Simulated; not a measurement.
# AgF: how the settings move a single-point run

Aim: see which settings change the result for AgF, by how much, and at what cost. The cell is built on a prototype (h-MgO type) and needn't be the phase found in nature.

Program: an electronic-structure code. Level of theory: reference: DFT, PBEsol, plane waves, PAW. These are calculated values, not measurements.

## 1. Starting point

Symmetry: P6_3/mmc, No. 194, hexagonal system. Conventional cell: a = 4.117 Å, b = 4.117 Å, c = 4.859 Å, α = 90.00°, β = 90.00°, γ = 120.00°. Ag (site symmetry -6m2) has 5 F at 2.38 to 2.43 Å as nearest neighbours. F (site symmetry -6m2) is surrounded by 5 Ag at 2.38 to 2.43 Å.

Structure file:

```cif
data_structure
_symmetry_space_group_name_H-M 'P6_3/mmc'
_symmetry_Int_Tables_number 194
_cell_length_a 4.1172
_cell_length_b 4.1172
_cell_length_c 4.8593
_cell_angle_alpha 90.000
_cell_angle_beta 90.000
_cell_angle_gamma 120.000
_cell_volume 71.34
loop_
_atom_site_label
_atom_site_type_symbol
_atom_site_symmetry_multiplicity
_atom_site_Wyckoff_symbol
_atom_site_fract_x
_atom_site_fract_y
_atom_site_fract_z
_atom_site_occupancy
Ag1 Ag 2 c 0.33333 0.66667 0.25000 1
F1 F 2 d 0.66667 0.33333 0.25000 1
```

## 2. The reference run

input.yaml

```yaml
crystal:
  lattice:
    - [4.1171875158, 0.0, 0.0]
    - [-2.0585937579, 3.5655889808, 0.0]
    - [0.0, 0.0, 4.8593432242]
  atoms:
    - { symbol: Ag, position: [0.3333333333, 0.6666666667, 0.25] }
    - { symbol: Ag, position: [0.6666666667, 0.3333333333, 0.75] }
    - { symbol: F, position: [0.6666666667, 0.3333333333, 0.25] }
    - { symbol: F, position: [0.3333333333, 0.6666666667, 0.75] }
kpoints:
  mp_grid: { grid: [6, 6, 4] }
hamiltonian:
  xc: pbesol
scf:
  occupations: { method: fermi_dirac, width: 0.02 }
  n_extra_bands: 5
output:
  forces: true
  stress: true
  eigenvalues: true
```

Run with:

```console
$ dft run input.yaml --threads 4 --pin off --max-ram 3686MiB --backend cpu --events-out ev --progress --plain --runs-dir out
```

Log, shortened:

```text
Warning: RAYON_NUM_THREADS=4 ignored (pool sized by the plan → 4); use --threads N
scf.n_extra_bands = 5 over 26 filled bands (N_el = 52.0): the run solves 31 bands
[...]
Pseudopotentials: kind: paw
Pseudopotential: Ag, paw, valence charge 19, recommended cutoff 420 eV (normal), Ag.paw
Pseudopotential: F, paw, valence charge 7, recommended cutoff 420 eV (normal), F.paw
Functional definition: PBEsol
[...]
Crystal: 4 atoms, lattice volume = 71.336 Å³
Basis set: ecut = 420 eV, 1385 PW (Γ), exchange–correlation on 60×60×72 points (8 copies of the dense FFT grid, shifted against one another)
Bands: 31, of which v1, the nominal top of the filled ones, is band 26 counted from 1 (25 counted from 0)
Symmetry: 24 space group operations
Space group: P63/mmc (ITA 194), of the structure as read, at distance tolerance 4.1e-5 Å
k-points: 21 of 144
[...]
SCF iter   1: F=—  HF=-16642.870986 eV  |F-HF|=—  |Δ(HF+E_count)|=         —  Δρ=1.40e-2  dr2=9.47e-2  ethr=1.77e-3  ⟨swp⟩=5.3  Hψ=2318  notcnv=0
[...]
SCF iter   7: F=-16642.848531 eV  HF=-16642.848531 eV  |F-HF|=3.59e-9  |Δ(HF+E_count)|=   1.12e-6  Δρ=9.04e-6  dr2=4.98e-8  ethr=1.92e-10  ⟨swp⟩=8.0  Hψ=2672  notcnv=0
[...]
SCF converged after 7 iterations
Free energy (F): -16642.848531 eV
[...]
E sigma→0 (E₀):  -16642.848007 eV
Entropy (-TS):   -0.001048 eV (-0.262 meV/atom)
Fermi energy:    6.809910 eV
[...]
--- Forces (eV/Å), atoms counted from 1 ---
  atom   1  Ag     0.00000000    -0.00000000    -0.00000000
  atom   2  Ag     0.00000000     0.00000000     0.00000000
  atom   3  F     -0.00000000    -0.00000000    -0.00000000
  atom   4  F      0.00000000     0.00000000     0.00000000
[...]
--- Stress (GPa, compression-positive) ---
       -0.761548      -0.000000      -0.000000
        0.000000      -0.761548       0.000000
       -0.000000       0.000000      -0.985230
  P = ⅓ Tr σ = -0.8361 GPa (-8.361 kbar)
--- Band table (eV; the first three rows and the last of 21) ---
[...]
```

It took 1.8 s on 4 threads of an x86-64 CPU, shared host; peak memory 0.39 GiB.

## 3. Changed: mp_grid.grid [5, 5, 5]

input.yaml, as its differences from that of step 2:

```diff
@@ -11,3 +11,3 @@
 kpoints:
-  mp_grid: { grid: [6, 6, 4] }
+  mp_grid: { grid: [5, 5, 5] }
 hamiltonian:
```

Run with:

```console
$ dft run input.yaml --threads 4 --pin off --max-ram 3686MiB --backend cpu --events-out ev --progress --plain --runs-dir out
```

Log, shortened:

```text
Warning: RAYON_NUM_THREADS=4 ignored (pool sized by the plan → 4); use --threads N
scf.n_extra_bands = 5 over 26 filled bands (N_el = 52.0): the run solves 31 bands
[...]
[... 4 set-up lines as earlier in the session ...]
[...]
Crystal: 4 atoms, lattice volume = 71.336 Å³
Basis set: ecut = 420 eV, 1385 PW (Γ), exchange–correlation on 60×60×72 points (8 copies of the dense FFT grid, shifted against one another)
Bands: 31, of which v1, the nominal top of the filled ones, is band 26 counted from 1 (25 counted from 0)
[... 2 set-up lines as earlier in the session ...]
k-points: 15 of 125
[...]
SCF iter   1: F=—  HF=-16642.869743 eV  |F-HF|=—  |Δ(HF+E_count)|=         —  Δρ=1.40e-2  dr2=9.45e-2  ethr=1.77e-3  ⟨swp⟩=5.7  Hψ=1673  notcnv=0
[...]
SCF iter   7: F=-16642.847253 eV  HF=-16642.847253 eV  |F-HF|=2.44e-10  |Δ(HF+E_count)|=   1.90e-9  Δρ=9.65e-7  dr2=2.71e-10  ethr=2.11e-11  ⟨swp⟩=2.0  Hψ=1355  notcnv=0
[...]
SCF converged after 7 iterations
Free energy (F): -16642.847253 eV
[...]
E sigma→0 (E₀):  -16642.846578 eV
Entropy (-TS):   -0.001351 eV (-0.338 meV/atom)
Fermi energy:    6.739353 eV
[...]
--- Forces (eV/Å), atoms counted from 1 ---
  atom   1  Ag     0.00000000    -0.00000000    -0.00000000
  atom   2  Ag     0.00000000     0.00000000     0.00000000
  atom   3  F     -0.00000000    -0.00000000    -0.00000000
  atom   4  F      0.00000000     0.00000000     0.00000000
[...]
--- Stress (GPa, compression-positive) ---
       -0.755646       0.000000      -0.000000
        0.000000      -0.755646       0.000000
       -0.000000       0.000000      -1.006798
  P = ⅓ Tr σ = -0.8394 GPa (-8.394 kbar)
--- Band table (eV; the first three rows and the last of 15) ---
[...]
```

Wall time 1.7 s (4 threads of an x86-64 CPU, shared host); peak memory 0.38 GiB.

Changing the k-point mesh hardly moves the energy: +0.3 meV/atom.

## 4. Changed: ecutwfc 900

input.yaml, as its differences from that of step 2:

```diff
@@ -21 +21,3 @@
   eigenvalues: true
+basis:
+  ecutwfc: 900
```

Run with:

```console
$ dft run input.yaml --threads 4 --pin off --max-ram 3686MiB --backend cpu --events-out ev --progress --plain --runs-dir out
```

Log, shortened:

```text
Warning: RAYON_NUM_THREADS=4 ignored (pool sized by the plan → 4); use --threads N
scf.n_extra_bands = 5 over 26 filled bands (N_el = 52.0): the run solves 31 bands
[...]
[... 4 set-up lines as earlier in the session ...]
[...]
Crystal: 4 atoms, lattice volume = 71.336 Å³
Basis set: ecut = 900 eV, 4373 PW (Γ), exchange–correlation on 90×90×96 points (8 copies of the dense FFT grid, shifted against one another)
Bands: 31, of which v1, the nominal top of the filled ones, is band 26 counted from 1 (25 counted from 0)
[... 2 set-up lines as earlier in the session ...]
k-points: 21 of 144
[...]
SCF iter   1: F=—  HF=-16642.888852 eV  |F-HF|=—  |Δ(HF+E_count)|=         —  Δρ=1.38e-2  dr2=9.29e-2  ethr=1.77e-3  ⟨swp⟩=5.4  Hψ=2379  notcnv=0
[...]
SCF iter   7: F=-16642.866783 eV  HF=-16642.866783 eV  |F-HF|=1.50e-8  |Δ(HF+E_count)|=   1.15e-6  Δρ=8.91e-6  dr2=5.29e-8  ethr=1.92e-10  ⟨swp⟩=8.5  Hψ=2742  notcnv=0
[...]
SCF converged after 7 iterations
Free energy (F): -16642.866783 eV
[...]
E sigma→0 (E₀):  -16642.866259 eV
Entropy (-TS):   -0.001048 eV (-0.262 meV/atom)
Fermi energy:    6.809227 eV
[...]
--- Forces (eV/Å), atoms counted from 1 ---
  atom   1  Ag     0.00000000    -0.00000000    -0.00000000
  atom   2  Ag     0.00000000     0.00000000     0.00000000
  atom   3  F      0.00000000    -0.00000000    -0.00000000
  atom   4  F      0.00000000     0.00000000     0.00000000
[...]
--- Stress (GPa, compression-positive) ---
       -0.767006       0.000000      -0.000000
       -0.000000      -0.767006       0.000000
       -0.000000       0.000000      -0.996509
  P = ⅓ Tr σ = -0.8435 GPa (-8.435 kbar)
--- Band table (eV; the first three rows and the last of 21) ---
[...]
```

Run time: 4 s. Hardware: 4 threads of an x86-64 CPU, shared host; peak memory 0.59 GiB.

Changing the cutoff moves the energy by -4.6 meV/atom. More plane waves (900 against 420 eV) lower the energy, so the reference carries about that much basis error. Cost: 4 s against 1.8 s.

## 5. Changing settings: occupations.method gaussian, occupations.width 0.2

input.yaml, as its differences from that of step 2:

```diff
@@ -15,3 +15,3 @@
 scf:
-  occupations: { method: fermi_dirac, width: 0.02 }
+  occupations: { method: gaussian, width: 0.2 }
   n_extra_bands: 5
```

Run with:

```console
$ dft run input.yaml --threads 4 --pin off --max-ram 3686MiB --backend cpu --events-out ev --progress --plain --runs-dir out
```

Log, shortened:

```text
Warning: RAYON_NUM_THREADS=4 ignored (pool sized by the plan → 4); use --threads N
scf.n_extra_bands = 5 over 26 filled bands (N_el = 52.0): the run solves 31 bands
[...]
[... 4 set-up lines as earlier in the session ...]
[...]
Crystal: 4 atoms, lattice volume = 71.336 Å³
Basis set: ecut = 420 eV, 1385 PW (Γ), exchange–correlation on 60×60×72 points (8 copies of the dense FFT grid, shifted against one another)
Bands: 31, of which v1, the nominal top of the filled ones, is band 26 counted from 1 (25 counted from 0)
[... 2 set-up lines as earlier in the session ...]
k-points: 21 of 144
[...]
SCF iter   1: F=—  HF=-16642.874847 eV  |F-HF|=—  |Δ(HF+E_count)|=         —  Δρ=1.41e-2  dr2=9.66e-2  ethr=1.77e-3  ⟨swp⟩=4.4  Hψ=2165  notcnv=0
[...]
SCF iter   7: F=-16642.851932 eV  HF=-16642.851932 eV  |F-HF|=7.91e-9  |Δ(HF+E_count)|=   1.08e-6  Δρ=9.42e-6  dr2=5.73e-8  ethr=1.92e-10  ⟨swp⟩=8.0  Hψ=2673  notcnv=0
[...]
SCF converged after 7 iterations
Free energy (F): -16642.851932 eV
[...]
E sigma→0 (E₀):  -16642.848497 eV
Entropy (-TS):   -0.006869 eV (-1.717 meV/atom)
Fermi energy:    6.981675 eV
[...]
--- Forces (eV/Å), atoms counted from 1 ---
  atom   1  Ag     0.00000000    -0.00000000    -0.00000000
  atom   2  Ag     0.00000000     0.00000000     0.00000000
  atom   3  F     -0.00000000    -0.00000000    -0.00000000
  atom   4  F     -0.00000000     0.00000000     0.00000000
[...]
--- Stress (GPa, compression-positive) ---
       -0.766036       0.000000      -0.000000
        0.000000      -0.766036       0.000000
       -0.000000       0.000000      -1.032517
  P = ⅓ Tr σ = -0.8549 GPa (-8.549 kbar)
--- Band table (eV; the first three rows and the last of 21) ---
[...]
```

Wall time 1.8 s (4 threads of an x86-64 CPU, shared host); peak memory 0.39 GiB.

Changing the smearing leaves the energy as it was (-0.1 meV/atom).

## 6. Changing settings: occupations.method cold, occupations.width 0.05

input.yaml, as its differences from that of step 2:

```diff
@@ -15,3 +15,3 @@
 scf:
-  occupations: { method: fermi_dirac, width: 0.02 }
+  occupations: { method: cold, width: 0.05 }
   n_extra_bands: 5
```

Run with:

```console
$ dft run input.yaml --threads 4 --pin off --max-ram 3686MiB --backend cpu --events-out ev --progress --plain --runs-dir out
```

Log, shortened:

```text
Warning: RAYON_NUM_THREADS=4 ignored (pool sized by the plan → 4); use --threads N
scf.n_extra_bands = 5 over 26 filled bands (N_el = 52.0): the run solves 31 bands
[...]
[... 4 set-up lines as earlier in the session ...]
[...]
Crystal: 4 atoms, lattice volume = 71.336 Å³
Basis set: ecut = 420 eV, 1385 PW (Γ), exchange–correlation on 60×60×72 points (8 copies of the dense FFT grid, shifted against one another)
Bands: 31, of which v1, the nominal top of the filled ones, is band 26 counted from 1 (25 counted from 0)
[... 2 set-up lines as earlier in the session ...]
k-points: 21 of 144
[...]
SCF converged after 7 iterations
Stability not checked: this state was not tested for a lower state beside it, because cold or Methfessel-Paxton smearing, or corrected tetrahedra, fill the levels in a way that the test cannot read (fill_not_monotonic; see scf.lower_state_search)
Free energy (F): -16642.846659 eV
[...]
E sigma→0 (E₀):  -16642.847380 eV
Entropy (-TS):   0.002162 eV (0.540 meV/atom)
Fermi energy:    6.777044 eV
[...]
--- Forces (eV/Å), atoms counted from 1 ---
  atom   1  Ag    -0.00000000    -0.00000000    -0.00000000
  atom   2  Ag     0.00000000     0.00000000     0.00000000
  atom   3  F     -0.00000000    -0.00000000    -0.00000000
  atom   4  F      0.00000000     0.00000000     0.00000000
[...]
--- Stress (GPa, compression-positive) ---
       -0.761222      -0.000000      -0.000000
        0.000000      -0.761222       0.000000
       -0.000000       0.000000      -1.001935
  P = ⅓ Tr σ = -0.8415 GPa (-8.415 kbar)
--- Band table (eV; the first three rows and the last of 21) ---
[...]
```

It took 1.8 s on 4 threads of an x86-64 CPU, shared host; peak memory 0.39 GiB.

Changing the smearing leaves the energy as it was (+0.2 meV/atom).

## 7. Changing settings: mp_grid.grid [3, 3, 3]

input.yaml, as its differences from that of step 2:

```diff
@@ -11,3 +11,3 @@
 kpoints:
-  mp_grid: { grid: [6, 6, 4] }
+  mp_grid: { grid: [3, 3, 3] }
 hamiltonian:
```

Run with:

```console
$ dft run input.yaml --threads 4 --pin off --max-ram 3686MiB --backend cpu --events-out ev --progress --plain --runs-dir out
```

Log, shortened:

```text
Warning: RAYON_NUM_THREADS=4 ignored (pool sized by the plan → 4); use --threads N
scf.n_extra_bands = 5 over 26 filled bands (N_el = 52.0): the run solves 31 bands
[...]
[... 4 set-up lines as earlier in the session ...]
[...]
Crystal: 4 atoms, lattice volume = 71.336 Å³
Basis set: ecut = 420 eV, 1385 PW (Γ), exchange–correlation on 60×60×72 points (8 copies of the dense FFT grid, shifted against one another)
Bands: 31, of which v1, the nominal top of the filled ones, is band 26 counted from 1 (25 counted from 0)
[... 2 set-up lines as earlier in the session ...]
k-points: 6 of 27
[...]
SCF iter   1: F=—  HF=-16642.868223 eV  |F-HF|=—  |Δ(HF+E_count)|=         —  Δρ=1.50e-2  dr2=1.10e-1  ethr=1.77e-3  ⟨swp⟩=5.8  Hψ=665  notcnv=0
[...]
SCF iter   9: F=-16642.840314 eV  HF=-16642.840314 eV  |F-HF|=1.59e-9  |Δ(HF+E_count)|=   9.41e-8  Δρ=3.97e-6  dr2=1.13e-8  ethr=1.92e-10  ⟨swp⟩=7.3  Hψ=718  notcnv=0
[...]
SCF converged after 9 iterations
Free energy (F): -16642.840314 eV
[...]
E sigma→0 (E₀):  -16642.837805 eV
Entropy (-TS):   -0.005017 eV (-1.254 meV/atom)
Fermi energy:    6.531168 eV
[...]
--- Forces (eV/Å), atoms counted from 1 ---
  atom   1  Ag    -0.00000000    -0.00000000     0.00000000
  atom   2  Ag     0.00000000     0.00000000    -0.00000000
  atom   3  F      0.00000000    -0.00000000     0.00000000
  atom   4  F      0.00000000     0.00000000    -0.00000000
[...]
--- Stress (GPa, compression-positive) ---
       -0.774267      -0.000000      -0.000000
        0.000000      -0.774267       0.000000
       -0.000000       0.000000      -1.698599
  P = ⅓ Tr σ = -1.0824 GPa (-10.824 kbar)
--- Band table (eV; the first three rows and the last of 6) ---
[...]
```

Wall time 1.2 s (4 threads of an x86-64 CPU, shared host); peak memory 0.36 GiB.

Changing the k-point mesh moves the energy by +2.1 meV/atom. The energy is not variational in the mesh, so the sign tells nothing. Cost: 9 SCF cycles against 7, 1.2 s against 1.8 s.

## 8. Variant: occupations.method cold, occupations.width 0.5

input.yaml, as its differences from that of step 2:

```diff
@@ -15,3 +15,3 @@
 scf:
-  occupations: { method: fermi_dirac, width: 0.02 }
+  occupations: { method: cold, width: 0.5 }
   n_extra_bands: 5
```

Run with:

```console
$ dft run input.yaml --threads 4 --pin off --max-ram 3686MiB --backend cpu --events-out ev --progress --plain --runs-dir out
```

Log, shortened:

```text
Warning: RAYON_NUM_THREADS=4 ignored (pool sized by the plan → 4); use --threads N
scf.n_extra_bands = 5 over 26 filled bands (N_el = 52.0): the run solves 31 bands
[...]
[... 4 set-up lines as earlier in the session ...]
[...]
Crystal: 4 atoms, lattice volume = 71.336 Å³
Basis set: ecut = 420 eV, 1385 PW (Γ), exchange–correlation on 60×60×72 points (8 copies of the dense FFT grid, shifted against one another)
Bands: 31, of which v1, the nominal top of the filled ones, is band 26 counted from 1 (25 counted from 0)
[... 2 set-up lines as earlier in the session ...]
k-points: 21 of 144
[...]
SCF converged after 10 iterations
Stability not checked: this state was not tested for a lower state beside it, because cold or Methfessel-Paxton smearing, or corrected tetrahedra, fill the levels in a way that the test cannot read (fill_not_monotonic; see scf.lower_state_search)
Free energy (F): -16642.680879 eV
[...]
E sigma→0 (E₀):  -16642.869444 eV
Entropy (-TS):   0.565693 eV (141.423 meV/atom)
Fermi energy:    6.708860 eV
[...]
--- Forces (eV/Å), atoms counted from 1 ---
  atom   1  Ag     0.00000000    -0.00000000    -0.00000000
  atom   2  Ag     0.00000000     0.00000000     0.00000000
  atom   3  F     -0.00000000    -0.00000000    -0.00000000
  atom   4  F     -0.00000000     0.00000000     0.00000000
[...]
--- Stress (GPa, compression-positive) ---
       -1.057977       0.000000      -0.000000
        0.000000      -1.057977       0.000000
       -0.000000       0.000000      -4.316269
  P = ⅓ Tr σ = -2.1441 GPa (-21.441 kbar)
--- Band table (eV; the first three rows and the last of 21) ---
[...]
```

It took 2.1 s on 4 threads of an x86-64 CPU, shared host; peak memory 0.39 GiB.

Changing the smearing moves the energy by -5.4 meV/atom (σ→0 values), and the pressure goes from -0.8 to -2.1 GPa. Cost: 10 SCF cycles against 7.

## 9. Comparison

| run | ending | energy change | pressure (GPa) | gap (eV) | force (eV/Å) | cycles | time |
| --- | --- | --- | --- | --- | --- | --- | --- |
| reference | converged | 0 | -0.8 | 0.00 | 0.00 | 7 | 1.8 s |
| 1: mp_grid.grid [5, 5, 5] | converged | +0.3 meV/atom | -0.8 | 0.00 | 0.00 | 7 | 1.7 s |
| 2: ecutwfc 900 | converged | -4.6 meV/atom | -0.8 | 0.00 | 0.00 | 7 | 4 s |
| 3: occupations.method gaussian, occupations.width 0.2 | converged | -0.1 meV/atom (σ→0) | -0.9 | 0.00 | 0.00 | 7 | 1.8 s |
| 4: occupations.method cold, occupations.width 0.05 | converged | +0.2 meV/atom (σ→0) | -0.8 | 0.00 | 0.00 | 7 | 1.8 s |
| 5: mp_grid.grid [3, 3, 3] | converged | +2.1 meV/atom | -1.1 | 0.00 | 0.00 | 9 | 1.2 s |
| 6: occupations.method cold, occupations.width 0.5 | converged | -5.4 meV/atom (σ→0) | -2.1 | 0.00 | 0.00 | 10 | 2.1 s |

Residual by cycle in the longest SCF loop of each run; runs are numbered as in the table. The quantity is the density residual dr2, in eV.

| cycle | reference | run 1 | run 2 | run 3 | run 4 | run 5 | run 6 |
| --- | --- | --- | --- | --- | --- | --- | --- |
| 1 | 0.0947 | 0.0945 | 0.0929 | 0.0966 | 0.0951 | 0.11 | 0.174 |
| 2 | 0.00358 | 0.169 | 0.00329 | 0.00351 | 0.112 | 0.162 | 0.249 |
| 3 | 4.0e-4 | 0.0189 | 4.2e-4 | 3.8e-4 | 0.0108 | 0.0114 | 0.00863 |
| 4 | 6.2e-5 | 1.5e-4 | 6.4e-5 | 6.2e-5 | 0.002 | 3.8e-4 | 0.00177 |
| 5 | 6.6e-6 | 7.4e-7 | 7.2e-6 | 6.3e-6 | 8.5e-6 | 2.1e-4 | 8.0e-4 |
| 6 | 5.1e-7 | 1.1e-8 | 5.3e-7 | 5.1e-7 | 1.4e-7 | 5.9e-5 | 4.2e-4 |
| 7 | 5.0e-8 | 2.7e-10 | 5.3e-8 | 5.7e-8 | 9.4e-10 | 2.4e-6 | 4.6e-5 |
| 8 | - | - | - | - | - | 1.3e-7 | 1.7e-6 |
| 9 | - | - | - | - | - | 1.1e-8 | 2.6e-7 |
| 10 | - | - | - | - | - | - | 1.2e-8 |

**Reading.** Of the variants the dearest is «ecutwfc 900» (4 s), the cheapest «mp_grid.grid [3, 3, 3]» (1.2 s), on a shared host.
